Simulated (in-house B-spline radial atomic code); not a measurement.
# Cn⁸⁺: ionisation energy by several methods

Wanted: one ionisation energy, Cn⁸⁺ to configuration [Rn] 5f14 6d3, up the ladder of functionals.

Program: in-house B-spline radial atomic code version 1. Level of theory: scalar-relativistic (X2C), several functionals, spin-polarised; spherical all-electron atom at the radial basis limit. These are calculated values, not measurements, unless marked.

## 1. The atom as given

| Quantity | Value |
| --- | --- |
| element | copernicium (Z = 112) |
| charge | +8 |
| electrons | 104 |
| configuration | [Rn] 5f14 6d4 |
| nucleus | Fermi, rms radius 6.072 fm |

Outer shells as boxes (Hund's rule):

[Rn] 5f14 6d4
```
[Rn] core
5f [↑↓][↑↓][↑↓][↑↓][↑↓][↑↓][↑↓]
6d [↑ ][↑ ][↑ ][↑ ][  ]
```

Where spins are not typed, each open shell is filled with up spins first.

The configuration is taken from the isoelectronic series, and need not be the lowest at this charge.

## 2. Hartree-Fock

Input settings:

```ini
Z = 112
electrons = 104.0
configuration = [Rn] 5f14 6d4
hamiltonian = x2c
method = hf
spin_polarised = True
nucleus = fermi
rms_radius = 6.071585889341805
mass_number = 285
atomic_mass = 285.177227
speed_of_light = 137.035999084
```

The program writes no log. Results of the run, from its result record (rounded, main fields):

```text
status: converged
scf [iteration, energy, orbital gradient]:
  - [1, -46963.9671681, 3.25]
  - [2, -46988.5121504, 0.678]
  - [3, -46994.2657869, 0.184]
  - [4, -46994.6124758, 0.0637]
  - [5, -46994.6501735, 0.0163]
  - [6, -46994.6534634, 0.00576]
  - [7, -46994.6539156, 0.000358]
  - [8, -46994.6539181, 9.8e-05]
  - [9, -46994.6539182, 7.85e-06]
  - [10, -46994.6539182, 4.12e-07]
energy [hartree]: {"total": -46994.6539182, "kinetic": 67035.8900869, "nuclear": -129779.06225, "coulomb": 16447.5487311, "exact_exchange": -699.030485754}
orbitals [hartree, bohr; first row names the columns]:
  - ["name", "occ", "eps", "<r>", "<r^2>", "<1/r>", "r_max"]
  - ["1s up", 1.0, -7067.2826, 0.0087468, 0.00011683, 233.82, 0.0041196]
  - ["1s down", 1.0, -7067.2845, 0.0087468, 0.00011683, 233.82, 0.0041196]
  - ["2s up", 1.0, -1448.4465, 0.039896, 0.001967, 58.513, 0.033991]
  - ["2s down", 1.0, -1448.4305, 0.039896, 0.001967, 58.514, 0.033991]
  - ["2p up", 3.0, -1109.1751, 0.040305, 0.0020217, 32.9, 0.030566]
  - ["2p down", 3.0, -1109.1557, 0.040304, 0.0020216, 32.9, 0.030566]
  - ["3s up", 1.0, -395.16682, 0.1066, 0.013196, 19.503, 0.099447]
  - ["3s down", 1.0, -395.16235, 0.1066, 0.013196, 19.503, 0.099447]
  - ["3p up", 3.0, -303.78478, 0.11527, 0.015576, 12.919, 0.10673]
  - ["3p down", 3.0, -303.77913, 0.11527, 0.015575, 12.919, 0.10673]
  - ["3d up", 5.0, -240.40543, 0.10819, 0.013685, 11.075, 0.089309]
  - ["3d down", 5.0, -240.39059, 0.1082, 0.013686, 11.075, 0.089314]
  - ["4s up", 1.0, -117.7792, 0.22918, 0.059524, 7.9776, 0.22101]
  - ["4s down", 1.0, -117.76233, 0.22919, 0.059528, 7.9768, 0.22102]
  - ["4p up", 3.0, -87.797364, 0.25452, 0.073805, 5.8205, 0.24465]
  - ["4p down", 3.0, -87.78229, 0.25453, 0.073804, 5.82, 0.24466]
  - ["4d up", 5.0, -63.693492, 0.26547, 0.081101, 5.0372, 0.24968]
  - ["4d down", 5.0, -63.669076, 0.26551, 0.081123, 5.0361, 0.24973]
  - ["5s up", 1.0, -34.320974, 0.45665, 0.23327, 3.5403, 0.442]
  - ["5s down", 1.0, -34.277221, 0.45677, 0.23342, 3.54, 0.44198]
  - ["5p up", 3.0, -24.266258, 0.52159, 0.30534, 2.7157, 0.50024]
  - ["5p down", 3.0, -24.223712, 0.52198, 0.30578, 2.7129, 0.50046]
  - ["4f up", 7.0, -42.444096, 0.25242, 0.073377, 4.6324, 0.21044]
  - ["4f down", 7.0, -42.433134, 0.2524, 0.073363, 4.6327, 0.21044]
  - ["5d up", 5.0, -15.414222, 0.59351, 0.39896, 2.2683, 0.55438]
  - ["5d down", 5.0, -15.36723, 0.59348, 0.39857, 2.2665, 0.55498]
  - ["6s up", 1.0, -9.8668217, 0.93597, 0.97502, 1.5416, 0.88211]
  - ["6s down", 1.0, -9.7069298, 0.92385, 0.94983, 1.5711, 0.87604]
  - ["6p up", 3.0, -6.949073, 1.1209, 1.3973, 1.1829, 1.0456]
  - ["6p down", 3.0, -6.6360781, 1.1067, 1.3641, 1.2059, 1.0357]
  - ["5f up", 7.0, -7.4276642, 0.70554, 0.57616, 1.8296, 0.61301]
  - ["5f down", 7.0, -7.3847883, 0.69924, 0.56434, 1.8425, 0.61218]
  - ["6d up", 4.0, -4.3681296, 1.4077, 2.2116, 0.91439, 1.2898]
sum_r [bohr^k]: {"-1": 1261.116, "1": 44.48627, "2": 35.99983}
specific_mass_shift [hartree m_e]: -21663.65
radius_at_0.001 [bohr]: 2.805
radius_enclosing [bohr]: {"0.5": 0.2816, "0.9": 0.9791, "0.99": 1.767}
slater [hartree]:
  F0(6p up,6p up): 0.80113
  F2(6p up,6p up): 0.44238
  F0(6p up,6p down): 0.80605
  F2(6p up,6p down): 0.44408
  F0(6p up,6d up): 0.70147
  F2(6p up,6d up): 0.36426
  G1(6p up,6d up): 0.41771
  G3(6p up,6d up): 0.26783
  F0(6p down,6p down): 0.8111
  F2(6p down,6p down): 0.44597
  F0(6p down,6d up): 0.70435
  F2(6p down,6d up): 0.36294
  F0(6d up,6d up): 0.63823
  F2(6d up,6d up): 0.35058
  F4(6d up,6d up): 0.24114
ionisation_energy [hartree]: 4.34867176
```

It took 0.98 s on 1 thread, shared host.

The run also solves the next ion with the same method; the record keeps the difference, ionisation_energy. radius_at_0.001 is where the density falls to 0.001 electrons per bohr³.

Radial density 4πr²n(r) and radial functions P(r) = rR(r):

```csv
r (bohr),4πr²n,6p down,6d up
0.00127,137.0,0.0150,0.0001
0.00195,172.7,0.0257,0.0002
0.00302,199.9,0.0447,0.0007
0.00467,203.3,0.0766,0.0021
0.00721,177.2,0.1263,0.0060
0.0111,148.7,0.1926,0.0165
0.0172,172.6,0.2543,0.0435
0.0266,231.9,0.2415,0.1024
0.0411,208.6,0.0583,0.1989
0.0635,191.7,-0.2531,0.2728
0.0981,229.9,-0.2828,0.1495
0.152,157.4,0.2554,-0.2274
0.234,176.2,0.3612,-0.3115
0.362,77.49,-0.5185,0.2980
0.559,72.02,-0.2662,0.4431
0.864,33.55,1.0040,-0.4931
1.34,11.87,0.9150,-1.0030
2.06,1.430,0.2239,-0.5159
3.19,0.02176,0.0115,-0.0722
4.93,1.036e-05,0.0001,-0.0016
```

Clear maxima of the radial density (full grid of the record): 0.0037, 0.033, 0.098, 0.23 bohr.

X-ray form factor of the spherical density:

```csv
sinθ/λ (1/Å),f (electrons)
0,104.000
0.1,101.437
0.2,94.710
0.3,85.954
0.4,77.110
0.6,62.510
0.8,52.150
1,44.637
1.4,34.634
1.8,27.855
2.5,19.220
4,11.974
6,7.412
```

## 3. PBEsol, a GGA

Settings: those of step 2 with these lines changed.

```diff
@@ -4,3 +4,3 @@
 hamiltonian = x2c
-method = hf
+method = pbesol
 spin_polarised = True
```

Results of the run:

```text
status: converged
iterations: 10
energy [hartree]: {"total": -46998.9840025, "kinetic": 67076.0375151, "nuclear": -129817.32459, "coulomb": 16445.8331208, "xc": -703.530048473}
orbitals [hartree, bohr; first row names the columns]:
  - ["name", "occ", "eps", "<r>"]
  - ["1s up", 1.0, -7017.2785, 0.0087563]
  - ["1s down", 1.0, -7017.2788, 0.0087563]
  - ["2s up", 1.0, -1430.1979, 0.039932]
  - ["2s down", 1.0, -1430.1896, 0.039932]
  - ["2p up", 3.0, -1095.1022, 0.040309]
  - ["2p down", 3.0, -1095.0944, 0.040309]
  - ["3s up", 1.0, -386.19943, 0.1067]
  - ["3s down", 1.0, -386.19571, 0.1067]
  - ["3p up", 3.0, -296.56838, 0.11536]
  - ["3p down", 3.0, -296.56463, 0.11536]
  - ["3d up", 5.0, -234.65698, 0.10813]
  - ["3d down", 5.0, -234.65072, 0.10813]
  - ["4s up", 1.0, -113.07249, 0.22927]
  - ["4s down", 1.0, -113.06544, 0.22927]
  - ["4p up", 3.0, -83.900816, 0.25526]
  - ["4p down", 3.0, -83.894404, 0.25525]
  - ["4d up", 5.0, -60.74059, 0.26627]
  - ["4d down", 5.0, -60.733057, 0.26627]
  - ["5s up", 1.0, -32.247471, 0.45366]
  - ["5s down", 1.0, -32.231795, 0.45369]
  - ["5p up", 3.0, -22.461287, 0.52047]
  - ["5p down", 3.0, -22.447103, 0.52049]
  - ["4f up", 7.0, -40.397879, 0.2531]
  - ["4f down", 7.0, -40.390698, 0.25309]
  - ["5d up", 5.0, -14.125949, 0.59249]
  - ["5d down", 5.0, -14.111338, 0.59212]
  - ["6s up", 1.0, -9.0992146, 0.92265]
  - ["6s down", 1.0, -9.0381836, 0.91743]
  - ["6p up", 3.0, -6.3863312, 1.1167]
  - ["6p down", 3.0, -6.2795643, 1.1087]
  - ["5f up", 7.0, -6.8305175, 0.70583]
  - ["5f down", 7.0, -6.8035966, 0.70228]
  - ["6d up", 4.0, -4.0968326, 1.4124]
sum_r [bohr^k]: {"-1": 1261.639, "1": 44.49813, "2": 36.03004}
ionisation_energy [hartree]: 4.38046755
```

Wall time 0.58 s (1 thread, shared host).

## 4. OLYP, a GGA

Settings: those of step 3 with these lines changed.

```diff
@@ -4,3 +4,3 @@
 hamiltonian = x2c
-method = pbesol
+method = optx,lyp
 spin_polarised = True
```

Results of the run:

```text
status: converged
iterations: 10
energy [hartree]: {"total": -47024.9372536, "kinetic": 67129.4827739, "nuclear": -129884.116427, "coulomb": 16459.629342, "xc": -729.932942385}
orbitals [hartree, bohr; first row names the columns]:
  - ["name", "occ", "eps", "<r>"]
  - ["1s up", 1.0, -7018.8472, 0.0087539]
  - ["1s down", 1.0, -7018.8476, 0.0087539]
  - ["2s up", 1.0, -1431.1353, 0.03992]
  - ["2s down", 1.0, -1431.1264, 0.03992]
  - ["2p up", 3.0, -1095.6864, 0.040306]
  - ["2p down", 3.0, -1095.6782, 0.040305]
  - ["3s up", 1.0, -386.58452, 0.10667]
  - ["3s down", 1.0, -386.58039, 0.10667]
  - ["3p up", 3.0, -296.84656, 0.11533]
  - ["3p down", 3.0, -296.84239, 0.11533]
  - ["3d up", 5.0, -234.95627, 0.10809]
  - ["3d down", 5.0, -234.94933, 0.10809]
  - ["4s up", 1.0, -113.23779, 0.22915]
  - ["4s down", 1.0, -113.23038, 0.22915]
  - ["4p up", 3.0, -84.023063, 0.25514]
  - ["4p down", 3.0, -84.016238, 0.25514]
  - ["4d up", 5.0, -60.862187, 0.26609]
  - ["4d down", 5.0, -60.854075, 0.26608]
  - ["5s up", 1.0, -32.313012, 0.45339]
  - ["5s down", 1.0, -32.296433, 0.45343]
  - ["5p up", 3.0, -22.511343, 0.52016]
  - ["5p down", 3.0, -22.497398, 0.52023]
  - ["4f up", 7.0, -40.516266, 0.25286]
  - ["4f down", 7.0, -40.508522, 0.25285]
  - ["5d up", 5.0, -14.171405, 0.59191]
  - ["5d down", 5.0, -14.158411, 0.59161]
  - ["6s up", 1.0, -9.1261891, 0.92181]
  - ["6s down", 1.0, -9.06488, 0.91547]
  - ["6p up", 3.0, -6.4067131, 1.1147]
  - ["6p down", 3.0, -6.2897567, 1.1061]
  - ["5f up", 7.0, -6.8663141, 0.70454]
  - ["5f down", 7.0, -6.8410219, 0.70067]
  - ["6d up", 4.0, -4.1072626, 1.4064]
sum_r [bohr^k]: {"-1": 1262.353, "1": 44.42271, "2": 35.8687}
ionisation_energy [hartree]: 4.39124431
```

Run time: 0.58 s. Hardware: 1 thread, shared host.

## 5. AM05, a GGA

Settings: those of step 4 with these lines changed.

```diff
@@ -4,3 +4,3 @@
 hamiltonian = x2c
-method = optx,lyp
+method = am05
 spin_polarised = True
```

Results of the run:

```text
status: converged
iterations: 10
energy [hartree]: {"total": -46986.5349693, "kinetic": 67033.4065589, "nuclear": -129774.094063, "coulomb": 16445.1006944, "xc": -690.948159496}
orbitals [hartree, bohr; first row names the columns]:
  - ["name", "occ", "eps", "<r>"]
  - ["1s up", 1.0, -7013.9035, 0.0087608]
  - ["1s down", 1.0, -7013.9037, 0.0087608]
  - ["2s up", 1.0, -1429.5743, 0.039948]
  - ["2s down", 1.0, -1429.566, 0.039948]
  - ["2p up", 3.0, -1094.9633, 0.040315]
  - ["2p down", 3.0, -1094.9556, 0.040315]
  - ["3s up", 1.0, -386.03233, 0.10674]
  - ["3s down", 1.0, -386.02814, 0.10674]
  - ["3p up", 3.0, -296.53085, 0.11538]
  - ["3p down", 3.0, -296.52663, 0.11538]
  - ["3d up", 5.0, -234.6625, 0.10813]
  - ["3d down", 5.0, -234.65604, 0.10813]
  - ["4s up", 1.0, -113.01056, 0.22934]
  - ["4s down", 1.0, -113.00345, 0.22934]
  - ["4p up", 3.0, -83.877128, 0.25534]
  - ["4p down", 3.0, -83.870367, 0.25533]
  - ["4d up", 5.0, -60.73952, 0.26633]
  - ["4d down", 5.0, -60.731689, 0.26632]
  - ["5s up", 1.0, -32.24385, 0.45358]
  - ["5s down", 1.0, -32.228822, 0.4536]
  - ["5p up", 3.0, -22.454337, 0.52045]
  - ["5p down", 3.0, -22.440601, 0.52046]
  - ["4f up", 7.0, -40.406499, 0.25312]
  - ["4f down", 7.0, -40.399073, 0.25311]
  - ["5d up", 5.0, -14.122622, 0.59253]
  - ["5d down", 5.0, -14.108126, 0.59216]
  - ["6s up", 1.0, -9.1030758, 0.92243]
  - ["6s down", 1.0, -9.0440297, 0.91736]
  - ["6p up", 3.0, -6.3878413, 1.1164]
  - ["6p down", 3.0, -6.2842337, 1.1081]
  - ["5f up", 7.0, -6.8318195, 0.7058]
  - ["5f down", 7.0, -6.8053379, 0.70236]
  - ["6d up", 4.0, -4.0967252, 1.4117]
sum_r [bohr^k]: {"-1": 1261.13, "1": 44.4946, "2": 36.01611}
ionisation_energy [hartree]: 4.38063954
```

Run time: 0.55 s. Hardware: 1 thread, shared host.

## 6. SCAN, a meta-GGA

Settings: those of step 5 with these lines changed.

```diff
@@ -4,3 +4,3 @@
 hamiltonian = x2c
-method = am05
+method = scan,scan
 spin_polarised = True
```

Results of the run:

```text
status: converged
iterations: 8
energy [hartree]: {"total": -47009.6930945, "kinetic": 67090.3627569, "nuclear": -129832.575661, "coulomb": 16446.9220358, "xc": -714.402226202}
orbitals [hartree, bohr; first row names the columns]:
  - ["name", "occ", "eps", "<r>"]
  - ["1s up", 1.0, -7025.8468, 0.0087538]
  - ["1s down", 1.0, -7025.8471, 0.0087538]
  - ["2s up", 1.0, -1433.5237, 0.039908]
  - ["2s down", 1.0, -1433.5165, 0.039908]
  - ["2p up", 3.0, -1097.2272, 0.040303]
  - ["2p down", 3.0, -1097.2197, 0.040303]
  - ["3s up", 1.0, -387.81592, 0.10662]
  - ["3s down", 1.0, -387.81302, 0.10662]
  - ["3p up", 3.0, -297.66099, 0.11531]
  - ["3p down", 3.0, -297.65735, 0.1153]
  - ["3d up", 5.0, -235.32804, 0.10816]
  - ["3d down", 5.0, -235.32132, 0.10816]
  - ["4s up", 1.0, -113.92998, 0.22918]
  - ["4s down", 1.0, -113.91986, 0.22919]
  - ["4p up", 3.0, -84.547376, 0.25494]
  - ["4p down", 3.0, -84.540099, 0.25494]
  - ["4d up", 5.0, -61.121165, 0.26613]
  - ["4d down", 5.0, -61.112295, 0.26612]
  - ["5s up", 1.0, -32.498795, 0.45458]
  - ["5s down", 1.0, -32.471422, 0.45473]
  - ["5p up", 3.0, -22.697746, 0.52003]
  - ["5p down", 3.0, -22.67883, 0.52027]
  - ["4f up", 7.0, -40.584862, 0.25319]
  - ["4f down", 7.0, -40.575644, 0.25317]
  - ["5d up", 5.0, -14.245694, 0.59125]
  - ["5d down", 5.0, -14.231249, 0.59083]
  - ["6s up", 1.0, -9.0920633, 0.93019]
  - ["6s down", 1.0, -8.9889517, 0.92176]
  - ["6p up", 3.0, -6.4261265, 1.1226]
  - ["6p down", 3.0, -6.2682258, 1.1148]
  - ["5f up", 7.0, -6.8461042, 0.7055]
  - ["5f down", 7.0, -6.8186725, 0.70147]
  - ["6d up", 4.0, -4.121257, 1.4067]
sum_r [bohr^k]: {"-1": 1261.773, "1": 44.4998, "2": 36.02453}
ionisation_energy [hartree]: 4.40156316
```

Run time: 0.88 s. Hardware: 1 thread, shared host.

Meta-GGA runs start from a PBE run whose iterations are not counted.

## 7. LDA (PW92)

Settings: those of step 6 with these lines changed.

```diff
@@ -4,3 +4,3 @@
 hamiltonian = x2c
-method = scan,scan
+method = lda,pw
 spin_polarised = True
```

Results of the run:

```text
status: converged
iterations: 10
energy [hartree]: {"total": -46983.3582192, "kinetic": 67013.8743526, "nuclear": -129754.107777, "coulomb": 16444.5972737, "xc": -687.722068938}
orbitals [hartree, bohr; first row names the columns]:
  - ["name", "occ", "eps", "<r>"]
  - ["1s up", 1.0, -7013.3551, 0.0087627]
  - ["1s down", 1.0, -7013.3552, 0.0087627]
  - ["2s up", 1.0, -1429.3911, 0.039954]
  - ["2s down", 1.0, -1429.3828, 0.039953]
  - ["2p up", 3.0, -1095.0462, 0.040313]
  - ["2p down", 3.0, -1095.0384, 0.040313]
  - ["3s up", 1.0, -385.9859, 0.10676]
  - ["3s down", 1.0, -385.98157, 0.10676]
  - ["3p up", 3.0, -296.55599, 0.11538]
  - ["3p down", 3.0, -296.55164, 0.11538]
  - ["3d up", 5.0, -234.68046, 0.10813]
  - ["3d down", 5.0, -234.67404, 0.10813]
  - ["4s up", 1.0, -112.99914, 0.22937]
  - ["4s down", 1.0, -112.9919, 0.22937]
  - ["4p up", 3.0, -83.887975, 0.25535]
  - ["4p down", 3.0, -83.881012, 0.25535]
  - ["4d up", 5.0, -60.751087, 0.26635]
  - ["4d down", 5.0, -60.743139, 0.26634]
  - ["5s up", 1.0, -32.252436, 0.45353]
  - ["5s down", 1.0, -32.237505, 0.45354]
  - ["5p up", 3.0, -22.463054, 0.5204]
  - ["5p down", 3.0, -22.448599, 0.52036]
  - ["4f up", 7.0, -40.417908, 0.25313]
  - ["4f down", 7.0, -40.410388, 0.25312]
  - ["5d up", 5.0, -14.12991, 0.59252]
  - ["5d down", 5.0, -14.113682, 0.5921]
  - ["6s up", 1.0, -9.1111, 0.92203]
  - ["6s down", 1.0, -9.0521706, 0.91789]
  - ["6p up", 3.0, -6.3930046, 1.116]
  - ["6p down", 3.0, -6.2983296, 1.1099]
  - ["5f up", 7.0, -6.8395931, 0.70563]
  - ["5f down", 7.0, -6.8115834, 0.70255]
  - ["6d up", 4.0, -4.1015473, 1.414]
sum_r [bohr^k]: {"-1": 1260.869, "1": 44.5077, "2": 36.05953}
ionisation_energy [hartree]: 4.38618436
```

Run time: 0.51 s. Hardware: 1 thread, shared host.

## 8. All methods side by side

| method | rung | total energy (hartree) | ΔSCF (eV) | −ε highest (eV) |
| --- | --- | --- | --- | --- |
| LDA (PW92) | LDA | -46983.3582 | 119.35 | 111.61 (6d up) |
| PBEsol | GGA | -46998.9840 | 119.20 | 111.48 (6d up) |
| OLYP | GGA | -47024.9373 | 119.49 | 111.76 (6d up) |
| AM05 | GGA | -46986.5350 | 119.20 | 111.48 (6d up) |
| SCAN | meta-GGA | -47009.6931 | 119.77 | 112.15 (6d up) |
| Hartree-Fock | Hartree-Fock | -46994.6539 | 118.33 | 118.86 (6d up) |

What this shows: For the ionisation energy the methods span 1.44 eV, from Hartree-Fock (118.33 eV) to SCAN (119.77 eV), which is 1.2 % of the mean. No tabulated value is at hand. Relativistic terms that a run leaves out are large in so heavy an atom. For the semilocal functionals minus the highest level recovers only 94 % of their own ΔSCF value, a mark of self-interaction.

Members of this set that are not shown: 1 did not converge; 12 used exact exchange with fractional occupations of an open shell, which is unsound here.

Cost against accuracy (CPU time on one thread of a shared host; * marks runs that also wrote radial tables):

| method | CPU time |
| --- | --- |
| LDA (PW92) | 0.51 s |
| AM05 | 0.55 s |
| PBEsol* | 0.58 s |
| OLYP* | 0.58 s |
| SCAN | 0.88 s |
| Hartree-Fock* | 0.98 s |
